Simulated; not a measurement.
**ErSi2: a trial structure relaxed**

The task: take a trial cell of ErSi2 to zero force and stress.

Program: an electronic-structure code. Level of theory: DFT PBE, scalar-relativistic, plane waves, PAW; 4f electrons in the core of a trivalent norm-conserving potential. These are calculated values, not measurements.

**1. The system as given**

The structure is trigonal, space group P-3m1 (No. 164). The conventional cell has a = 4.363 Å, b = 4.363 Å, c = 3.150 Å, α = 90.00°, β = 90.00°, γ = 120.00°. Around Er (site symmetry -3m) lie 12 Si at 2.91 to 3.04 Å and 2 Er at 3.15 Å. Si (site symmetry 3m) is surrounded by 5 Si at 2.53 to 3.15 Å and 6 Er at 2.91 to 3.04 Å.

Structure file:

```cif
data_structure
_symmetry_space_group_name_H-M 'P 1'
_symmetry_Int_Tables_number 1
_cell_length_a 4.3634
_cell_length_b 4.3634
_cell_length_c 3.1495
_cell_angle_alpha 90.000
_cell_angle_beta 90.000
_cell_angle_gamma 120.000
_cell_volume 51.93
loop_
_atom_site_label
_atom_site_type_symbol
_atom_site_fract_x
_atom_site_fract_y
_atom_site_fract_z
_atom_site_occupancy
Er1 Er 0.00000 0.00000 0.00000 1
Si1 Si 0.33333 0.66667 0.46000 1
Si2 Si 0.66667 0.33333 0.54000 1
```

A structure generator made this guess: species swapped into a database cell of YbHg2 (P-3m1, No. 164), with Er on the Yb sites and Si on the Hg sites. Its size is a rough estimate.

**2. Probe: one point on a coarse mesh**

Input file input.yaml:

```yaml
crystal:
  lattice:
    - [4.3633785, 0.0, 0.0]
    - [-2.18168925, 3.77879663, 0.0]
    - [0.0, 0.0, 3.14954647]
  atoms:
    - { symbol: Er, position: [0.0, 0.0, 0.0] }
    - { symbol: Si, position: [0.33333333, 0.66666667, 0.46000001] }
    - { symbol: Si, position: [0.66666667, 0.33333333, 0.53999999] }
basis:
  ecutwfc: 770
kpoints:
  mp_grid: { grid: [6, 6, 6] }
hamiltonian:
  xc: pbe
  pseudopotentials:
    kind: paw
    paw: { Er: "pseudopotentials/pbe/nc/lanthanide_3plus/Er.nc.paw" }
scf:
  occupations: { method: gaussian, width: 0.1 }
  lower_state_search: "off"
output:
  forces: true
  stress: true
  eigenvalues: true
```

Launch:

```console
$ dft run input.yaml --threads 1 --pin off --max-ram 2560MiB --backend cpu --events-out ev --progress --plain --runs-dir out
```

Standard output (excerpt; [...] marks lines left out):

```text
[...]
SCF converged after 7 iterations
Free energy (F): -2500.773486 eV
[...]
E sigma→0 (E₀):  -2500.765560 eV
Entropy (-TS):   -0.015852 eV (-5.284 meV/atom)
Fermi energy:    12.416857 eV
[...]
--- Forces (eV/Å), atoms counted from 1 ---
  atom   1  Er     0.00000000    -0.00000000     0.00000000
  atom   2  Si    -0.00000000     0.00000000     0.56661909
  atom   3  Si     0.00000000    -0.00000000    -0.56661909
[...]
--- Stress (GPa, compression-positive) ---
        3.384058       0.000000       0.000000
        0.000000       3.384058       0.000000
       -0.000000       0.000000      10.982282
  P = ⅓ Tr σ = 5.9168 GPa (59.168 kbar)
--- Band table (eV; the first three rows and the last of 34) ---
  k-point 0: bands = ["-38.2293", "-12.2265", "-12.2265", "-11.7360", "0.0468", "7.7719", "7.7719", "8.5978", "11.0328", "12.8833", "12.8833", "13.8817", "16.6476", "16.6476", "17.5170", "18.5646", "18.5646", "20.1489"]
[...]
```

It took 10 s on 1 thread of Intel Xeon at 2.50GHz (Skylake/Cascade Lake), shared host; peak memory 0.38 GiB.

Read-out: pressure 5.9 GPa, largest force 0.57 eV/Å, gap on this mesh none (metal). A cheap, loose relaxation comes first.

**3. Rough relaxation on the coarse mesh**

input.yaml: that of step 2 with these lines changed.

```diff
@@ -25 +25,6 @@
   eigenvalues: true
+relax:
+  adjacent_minimum: "off"
+  f_tol: 0.04
+  max_steps: 70
+  cell: { stress_tol: 0.4 }
```

Launch:

```console
$ dft run input.yaml --threads 1 --pin off --max-ram 2560MiB --backend cpu --events-out ev --progress --plain --runs-dir out
```

Standard output:

```text
Warning: RAYON_NUM_THREADS=1 ignored (pool sized by the plan → 1); use --threads N
Er: read from a norm-conserving record beside PAW files; such a site has no one-centre terms, and under a hybrid no exact exchange with its core (scaled_semilocal), whatever hamiltonian.pseudopotentials.frozen_core_exchange says
Engine: dft, x86_64-unknown-linux-gnu
Pseudopotentials: kind: paw
Pseudopotential: Er, nc, valence charge 11, recommended cutoff 761.918815 eV (normal), <dir>
Pseudopotential: Si, paw, valence charge 4, recommended cutoff 420 eV (normal), Si.paw
Functional definition: PBE
  parameter kappa = 0.804
  parameter beta = 0.06672455060314922
  exchange = pbe_x(kappa = kappa, mu = beta*pi^2/3)
  correlation = pbe_c(beta = beta)
Crystal: 3 atoms, lattice volume = 51.931 Å³
Basis set: ecut = 770 eV, 2535 PW (Γ), exchange–correlation on 80×80×60 points (8 copies of the dense FFT grid, shifted against one another)
Bands: 14, of which v1, the nominal top of the filled ones, is band 10 counted from 1 (9 counted from 0)
Symmetry: 12 space group operations
Space group: P-3m1 (ITA 164), of the structure as read, at distance tolerance 3.7e-5 Å
k-points: 34 of 216
Non-local potential: Er, projectors of the file, l = 0: 2, l = 1: 2, l = 2: 2, l = 3: 1
Non-local potential: Si, projectors of the file, l = 0: 2, l = 1: 2, l = 2: 2
PAW form: soft (Blöchl's): semilocal exchange-correlation on the pseudo side does not see the compensation charge
PAW one-centre angular grid: Si, 110 points (default); XC on 64 Gauss nodes
Initial density: superposition of atomic densities (chi_scale 0.1, normalization cell, long waves kept (reshape's long-wave potential 0.00 eV rms))
Initial wavefunctions: pseudopotential atomic-orbital guess
Functional: x = pbe(κ = 0.804, μ = 0.2195149727645171), c = pbe(β = 0.06672455060314922)
SCF iter   1: F=—  HF=-2500.933764 eV  |F-HF|=—  |Δ(HF+E_count)|=         —  Δρ=2.65e-2  dr2=5.37e-1  ethr=3.10e-3  ⟨swp⟩=5.2  Hψ=2778  notcnv=0
preconditioner: auto → none  [metal: Δε(μ)=0.105 eV  Ē_g=7.326 eV  σ=0.100 eV  W_gap=0.45  n_scr=8 (ndim 8)  ℏωp=17.1 eV  f_vac=0.000  D(μ)=2.46/eV (n_scr^D=26)  sad-step TF]
SCF iter   2: F=—  HF=-2500.831248 eV  |F-HF|=—  |Δ(HF+E_count)|=   1.03e-1  Δρ=1.61e-2  dr2=1.91e-1  ethr=2.83e-3  ⟨swp⟩=1.0  Hψ=748  notcnv=0
SCF iter   3: F=—  HF=-2500.775312 eV  |F-HF|=—  |Δ(HF+E_count)|=   5.59e-2  Δρ=2.05e-3  dr2=5.83e-3  ethr=1.01e-3  ⟨swp⟩=2.6  Hψ=788  notcnv=0  defer=8
SCF iter   4: F=—  HF=-2500.773529 eV  |F-HF|=—  |Δ(HF+E_count)|=   1.78e-3  Δρ=6.33e-4  dr2=1.28e-4  ethr=3.07e-5  ⟨swp⟩=7.2  Hψ=4690  notcnv=0  defer=8
automatic band count: the SCF goes on with 18 bands, as 14 were too few: the levels above may hold too much charge
SCF iter   5: F=—  HF=-2500.773486 eV  |F-HF|=—  |Δ(HF+E_count)|=   4.30e-5  Δρ=5.98e-5  dr2=1.13e-6  ethr=6.76e-7  ⟨swp⟩=1.6  Hψ=1011  notcnv=0  defer=8
SCF iter   6: F=—  HF=-2500.773486 eV  |F-HF|=—  |Δ(HF+E_count)|=   1.62e-8  Δρ=1.10e-5  dr2=3.35e-8  ethr=5.26e-10  ⟨swp⟩=8.8  Hψ=3512  notcnv=0
SCF iter   7: F=-2500.773486 eV  HF=-2500.773486 eV  |F-HF|=9.55e-11  |Δ(HF+E_count)|=   3.48e-9  Δρ=1.28e-6  dr2=5.26e-10  ethr=1.76e-10  ⟨swp⟩=2.0  Hψ=1945  notcnv=0
SCF 1 converged in 7 iterations: F = -2500.773486 eV  dr2 = 5.26e-10
relax step   1: F+E_penalty+E_count = -2500.77348598 eV  Δ(F+E_penalty+E_count) = +0.000e0 eV  max|allowed force component| = 5.666e-1 eV/Å  Δτ_max = 0.0000 Å  P = +5.917 GPa  Ω = 51.931 Å³  (7 SCF iters, dr2 threshold 1.00e-7 eV, accepted)
Crystal: 3 atoms, lattice volume = 55.351 Å³
Basis set: ecut = 770 eV, 2679 PW (Γ), exchange–correlation on 80×80×60 points (8 copies of the dense FFT grid, shifted against one another)
Bands: 18, of which v1, the nominal top of the filled ones, is band 10 counted from 1 (9 counted from 0)
Initial density: handed on by an earlier stage of this run
Initial wavefunctions: those handed on with the density
iter 1 solved again at ethr=1.77e-4 eV; its pass at ethr=3.10e-3 eV (dr2=3.37e-2 eV) is discarded
SCF iter   1: F=—  HF=-2500.965243 eV  |F-HF|=—  |Δ(HF+E_count)|=         —  Δρ=5.16e-3  dr2=3.38e-2  ethr=1.77e-4  ⟨swp⟩=1.4  Hψ=3966  notcnv=0
preconditioner: auto → none  [metal: Δε(μ)=0.014 eV  Ē_g=8.986 eV  σ=0.100 eV  W_gap=0.08  n_scr=8 (ndim 8)  ℏωp=16.6 eV  f_vac=0.000  D(μ)=3.10/eV (n_scr^D=26)]
SCF iter   2: F=—  HF=-2500.956030 eV  |F-HF|=—  |Δ(HF+E_count)|=   9.21e-3  Δρ=1.91e-3  dr2=3.44e-3  ethr=1.77e-4  ⟨swp⟩=2.9  Hψ=1067  notcnv=0
SCF iter   3: F=—  HF=-2500.955052 eV  |F-HF|=—  |Δ(HF+E_count)|=   9.78e-4  Δρ=8.84e-4  dr2=2.39e-4  ethr=1.81e-5  ⟨swp⟩=2.6  Hψ=835  notcnv=0
SCF iter   4: F=—  HF=-2500.955064 eV  |F-HF|=—  |Δ(HF+E_count)|=   1.22e-5  Δρ=1.17e-4  dr2=4.29e-6  ethr=1.26e-6  ⟨swp⟩=2.1  Hψ=936  notcnv=0
SCF iter   5: F=-2500.955066 eV  HF=-2500.955066 eV  |F-HF|=4.30e-8  |Δ(HF+E_count)|=   1.59e-6  Δρ=1.96e-5  dr2=1.55e-7  ethr=1.58e-9  ⟨swp⟩=7.1  Hψ=3297  notcnv=0
SCF 2 converged in 5 iterations: F = -2500.955066 eV  dr2 = 1.55e-7
relax step   2: F+E_penalty+E_count = -2500.95506597 eV  Δ(F+E_penalty+E_count) = -1.816e-1 eV  max|allowed force component| = 2.113e-1 eV/Å  Δτ_max = 0.0752 Å  P = +0.903 GPa  Ω = 55.351 Å³  energy of the carried Pulay correction = -1.081e-4 eV  (5 SCF iters, dr2 threshold 3.00e-7 eV, accepted)
Crystal: 3 atoms, lattice volume = 56.452 Å³
Basis set: ecut = 770 eV, 2727 PW (Γ), exchange–correlation on 80×80×60 points (8 copies of the dense FFT grid, shifted against one another)
iter 1 solved again at ethr=8.71e-5 eV; its pass at ethr=3.10e-3 eV (dr2=1.65e-2 eV) is discarded
SCF iter   1: F=—  HF=-2501.014656 eV  |F-HF|=—  |Δ(HF+E_count)|=         —  Δρ=4.48e-3  dr2=1.66e-2  ethr=8.71e-5  ⟨swp⟩=1.2  Hψ=4123  notcnv=0
preconditioner: auto → none  [metal: Δε(μ)=0.056 eV  Ē_g=8.899 eV  σ=0.100 eV  W_gap=0.29  n_scr=8 (ndim 8)  ℏωp=16.4 eV  f_vac=0.000  D(μ)=3.60/eV (n_scr^D=32)]
SCF iter   2: F=—  HF=-2501.010506 eV  |F-HF|=—  |Δ(HF+E_count)|=   4.15e-3  Δρ=1.46e-3  dr2=1.13e-3  ethr=8.71e-5  ⟨swp⟩=2.3  Hψ=779  notcnv=0
SCF iter   3: F=—  HF=-2501.010419 eV  |F-HF|=—  |Δ(HF+E_count)|=   8.72e-5  Δρ=6.93e-4  dr2=2.11e-4  ethr=5.96e-6  ⟨swp⟩=2.7  Hψ=873  notcnv=0
SCF iter   4: F=—  HF=-2501.010437 eV  |F-HF|=—  |Δ(HF+E_count)|=   1.80e-5  Δρ=1.99e-4  dr2=1.52e-5  ethr=1.11e-6  ⟨swp⟩=1.4  Hψ=679  notcnv=0
SCF iter   5: F=-2501.010441 eV  HF=-2501.010441 eV  |F-HF|=8.86e-10  |Δ(HF+E_count)|=   4.42e-6  Δρ=1.49e-5  dr2=7.00e-8  ethr=1.58e-9  ⟨swp⟩=5.4  Hψ=3437  notcnv=0
SCF 3 converged in 5 iterations: F = -2501.010441 eV  dr2 = 7.00e-8
relax step   3: F+E_penalty+E_count = -2501.01044103 eV  Δ(F+E_penalty+E_count) = -5.538e-2 eV  max|allowed force component| = 3.213e-2 eV/Å  Δτ_max = 0.0420 Å  P = -1.341 GPa  Ω = 56.452 Å³  energy of the carried Pulay correction = -1.415e-4 eV  (5 SCF iters, dr2 threshold 3.00e-7 eV, accepted)
[... from here on, the SCF cycles and remarks between the steps are left out ...]
relax step   4: F+E_penalty+E_count = -2501.23038557 eV  Δ(F+E_penalty+E_count) = -2.199e-1 eV  max|allowed force component| = 3.919e-2 eV/Å  Δτ_max = 0.0004 Å  P = -1.356 GPa  Ω = 56.207 Å³  energy of the carried Pulay correction = -1.341e-4 eV  (5 SCF iters, dr2 threshold 3.00e-7 eV, accepted)
relax step   5: F+E_penalty+E_count = -2501.37946397 eV  Δ(F+E_penalty+E_count) = -1.491e-1 eV  max|allowed force component| = 2.879e-2 eV/Å  Δτ_max = 0.0000 Å  P = -0.719 GPa  Ω = 55.781 Å³  energy of the carried Pulay correction = -1.212e-4 eV  (5 SCF iters, dr2 threshold 3.00e-7 eV, accepted)
relax step   6: F+E_penalty+E_count = -2501.42183315 eV  Δ(F+E_penalty+E_count) = -4.237e-2 eV  max|allowed force component| = 9.036e-3 eV/Å  Δτ_max = 0.0039 Å  P = +1.001 GPa  Ω = 55.086 Å³  energy of the carried Pulay correction = -9.999e-5 eV  (5 SCF iters, dr2 threshold 3.00e-7 eV, accepted)
relax step   7: F+E_penalty+E_count = -2501.42316115 eV  Δ(F+E_penalty+E_count) = -1.328e-3 eV  max|allowed force component| = 2.406e-3 eV/Å  Δτ_max = 0.0027 Å  P = -0.659 GPa  Ω = 56.150 Å³  energy of the carried Pulay correction = -1.324e-4 eV  (5 SCF iters, dr2 threshold 3.00e-7 eV, accepted)
relax step   8: F+E_penalty+E_count = -2501.42440073 eV  Δ(F+E_penalty+E_count) = -1.240e-3 eV  max|allowed force component| = 3.028e-3 eV/Å  Δτ_max = 0.0001 Å  P = -0.026 GPa  Ω = 55.725 Å³  energy of the carried Pulay correction = -1.195e-4 eV  (4 SCF iters, dr2 threshold 3.00e-7 eV, accepted)
relax step   9: F+E_penalty+E_count = -2501.44050700 eV  Δ(F+E_penalty+E_count) = -1.611e-2 eV  max|allowed force component| = 3.030e-3 eV/Å  Δτ_max = 0.0000 Å  P = +0.320 GPa  Ω = 55.725 Å³  stress off target by 8.72e-1 GPa  SCF on the basis re-selected at this cell (its energy is not comparable with the rows above)  (5 SCF iters)
relax step  10: F+E_penalty+E_count = -2501.44163483 eV  Δ(F+E_penalty+E_count) = -1.128e-3 eV  max|allowed force component| = 4.963e-5 eV/Å  Δτ_max = 0.0024 Å  P = +0.097 GPa  Ω = 55.958 Å³  energy of the carried Pulay correction = -6.899e-6 eV  (4 SCF iters, dr2 threshold 3.00e-7 eV, accepted)
iter 1 solved again at ethr=1.93e-7 eV; its pass at ethr=3.10e-3 eV (dr2=3.66e-5 eV) is discarded
SCF iter   1: F=—  HF=-2501.441641 eV  |F-HF|=—  |Δ(HF+E_count)|=         —  Δρ=2.55e-5  dr2=2.16e-7  ethr=1.93e-7  ⟨swp⟩=3.1  Hψ=4965  notcnv=0
preconditioner: auto → none  [metal: Δε(μ)=0.093 eV  Ē_g=9.127 eV  σ=0.100 eV  W_gap=0.45  n_scr=8 (ndim 8)  ℏωp=16.5 eV  f_vac=0.000  D(μ)=2.25/eV (n_scr^D=20)]
SCF iter   2: F=—  HF=-2501.441643 eV  |F-HF|=—  |Δ(HF+E_count)|=   1.53e-6  Δρ=1.34e-5  dr2=5.68e-8  ethr=1.14e-9  ⟨swp⟩=1.5  Hψ=695  notcnv=0
SCF iter   3: F=—  HF=-2501.441643 eV  |F-HF|=—  |Δ(HF+E_count)|=   2.87e-8  Δρ=2.75e-6  dr2=1.19e-8  ethr=2.99e-10  ⟨swp⟩=2.4  Hψ=827  notcnv=0
SCF iter   4: F=-2501.441643 eV  HF=-2501.441643 eV  |F-HF|=1.96e-11  |Δ(HF+E_count)|=   3.84e-9  Δρ=2.23e-7  dr2=3.11e-11  ethr=1.01e-11  ⟨swp⟩=3.7  Hψ=2310  notcnv=0
SCF 11 converged in 4 iterations: F = -2501.441643 eV  dr2 = 3.11e-11
relax step  11: F+E_penalty+E_count = -2501.44164266 eV  Δ(F+E_penalty+E_count) = -7.835e-6 eV  max|allowed force component| = 1.055e-5 eV/Å  Δτ_max = 0.0000 Å  P = +0.098 GPa  Ω = 55.958 Å³  stress off target by 1.09e-1 GPa  SCF on the basis re-selected at this cell (its energy is not comparable with the rows above)  (4 SCF iters)
basis re-selected at this cell: Δ(F+E_penalty+E_count) = -7.835e-6 eV, ΔP = +0.000 GPa vs the last step (what re-selecting the basis moved, of the pressure what is left beyond the Pulay correction that the steps carried, after the strain that the cell walked since its last selection, with what the two solves' SCF thresholds leave and, on support functions, any second-order correction that the steps lacked; it is no measure of the basis error at this ecutwfc). This SCF's stress stands 1.09e-1 GPa from its target on what of the cell is left free (relax.cell.stress_tol is 4.00e-1 GPa) and its largest allowed force component is 1.05e-5 eV/Å (relax.f_tol is 4.00e-2 eV/Å): within both
SCF converged after 4 iterations
Free energy (F): -2501.441643 eV
Harris-Foulkes:  -2501.441643 eV  (|F-HF|=1.96e-11)
Internal energy: -2501.430375 eV  (E = F + TS)
E sigma→0 (E₀):  -2501.436009 eV
Entropy (-TS):   -0.011267 eV (-3.756 meV/atom)
Fermi energy:    11.372306 eV
--- Per-component energies (eV) ---
  E_band       = -91.433971
  E_kinetic    = 388.534692
  E_local      = -591.511228  (includes V_loc(G=0)·N_el)
  E_nonlocal   = 45.279919
  E_hartree    = 187.967914
  E_xc         = -426.636636
  E_vxc        = -304.818391  (∫ρ·V_xc dr)
  E_paw        = -1025.456555  (= ΣΔE_a)
  E_vpaw       = -4.854880  (= ΣTr[D̂ρ^β])
  E_aug_tail   = 0.000001  (compensation charges beyond the density's cutoff)
  E_ewald      = -1079.608482
  E_smearing   = -0.011267  (= −TS)
  E_closure    = -0.000000  (closes the sum)
  Σ components = -2501.441643   (vs F -2501.441643, Δ=0.00e0)
--- Forces (eV/Å), atoms counted from 1 ---
  atom   1  Er     0.00000000     0.00000000     0.00000000
  atom   2  Si    -0.00000000     0.00000000    -0.00001055
  atom   3  Si     0.00000000    -0.00000000     0.00001055
  max |Σ_I F_I| component: 4.93e-31 eV/Å
--- Stress (GPa, compression-positive) ---
        0.091597       0.000000      -0.000000
        0.000000       0.091597      -0.000000
       -0.000000      -0.000000       0.109437
  P = ⅓ Tr σ = 0.0975 GPa (0.975 kbar)
--- Band table (eV; the first three rows and the last of 34) ---
  k-point 0: bands = ["-39.6456", "-13.4701", "-13.4701", "-13.4627", "-1.0623", "7.7523", "7.7523", "9.1800", "9.8376", "10.0389", "12.2929", "12.2929", "14.1043", "14.1043", "15.0330", "15.4216", "15.4216", "16.7948"]
  k-point 1: bands = ["-39.6447", "-13.5038", "-13.4664", "-13.4664", "-0.8222", "7.4030", "7.9373", "7.9373", "10.2386", "11.3394", "11.3394", "11.4475", "14.2614", "14.2614", "15.5645", "15.5645", "15.9650", "16.2090"]
  k-point 2: bands = ["-39.6428", "-13.5844", "-13.4589", "-13.4589", "-0.2530", "5.6377", "8.4102", "8.4102", "10.3903", "10.3903", "10.7619", "12.6589", "12.6589", "13.4106", "14.5381", "17.9999", "17.9999", "18.8080"]
  k-point 33: bands = ["-39.6377", "-13.5782", "-13.5407", "-13.5407", "2.2924", "2.2924", "6.2518", "8.1590", "8.1590", "12.0600", "13.9105", "13.9105", "15.5757", "15.9109", "15.9272", "15.9272", "17.8848", "17.8848"]
--- Relaxed structure (9 steps of the walk, 9 accepted, 2 SCFs on fresh bases) ---
  F+E_penalty+E_count = -2501.44164266 eV   max|allowed force component| = 1.055e-5 eV/Å   (the final SCF, on the basis selected at the relaxed cell)
  cell:  # Å, volume = 55.9576 Å³
    - [4.0671778019513765, -1.1937986964447026e-32, -6.006534321734353e-34]
    - [-2.0335889009756882, 3.522279298198047, 3.053585496316376e-32]
    - [-4.335598885877292e-34, 2.520066852416176e-32, 3.906089288760971]
  atoms:
    - { symbol: Er, position: [1.0236732505739586e-34, 3.5676727105261364e-34, 0.0] }
    - { symbol: Si, position: [0.33333333333333326, 0.6666666666666665, 0.5000035741158402] }
    - { symbol: Si, position: [0.6666666666666666, 0.33333333333333326, 0.49999642588415993] }
```

It took 1.7 min on 1 thread of Intel Xeon at 2.50GHz (Skylake/Cascade Lake), shared host; peak memory 0.42 GiB.

Relaxation path:

```csv
step,energy from step 1 (eV/cell),largest force component (eV/Å),pressure (GPa),volume (Å³)
1,0.0000,0.5666,5.92,51.93
2,-0.1816,0.2113,0.90,55.35
3,-0.2370,0.0321,-1.34,56.45
4,-0.4569,0.0392,-1.36,56.21
5,-0.6060,0.0288,-0.72,55.78
6,-0.6483,0.0090,1.00,55.09
7,-0.6497,0.0024,-0.66,56.15
8,-0.6509,0.0030,-0.03,55.73
9,-0.6670,0.0030,0.32,55.73
10,-0.6681,0.0001,0.10,55.96
11,-0.6682,0.0000,0.10,55.96
```

Step 1 is the start. Steps 9, 11 each repeat the geometry before them on a plane-wave basis chosen anew, so the energy can jump there without any move.

|  | before | after | change |
| --- | --- | --- | --- |
| a (Å) | 4.363 | 4.067 | -6.8 % |
| b (Å) | 4.363 | 4.067 | -6.8 % |
| c (Å) | 3.150 | 3.906 | +24.0 % |
| volume (Å³/atom) | 17.31 | 18.65 | +7.8 % |
| shortest distance (Å) | 2.532 | 2.348 | -7.3 % |
| space group (0.01 Å) | P-3m1 | P6/mmm | changed |

(Continued in part 2 of 2.)
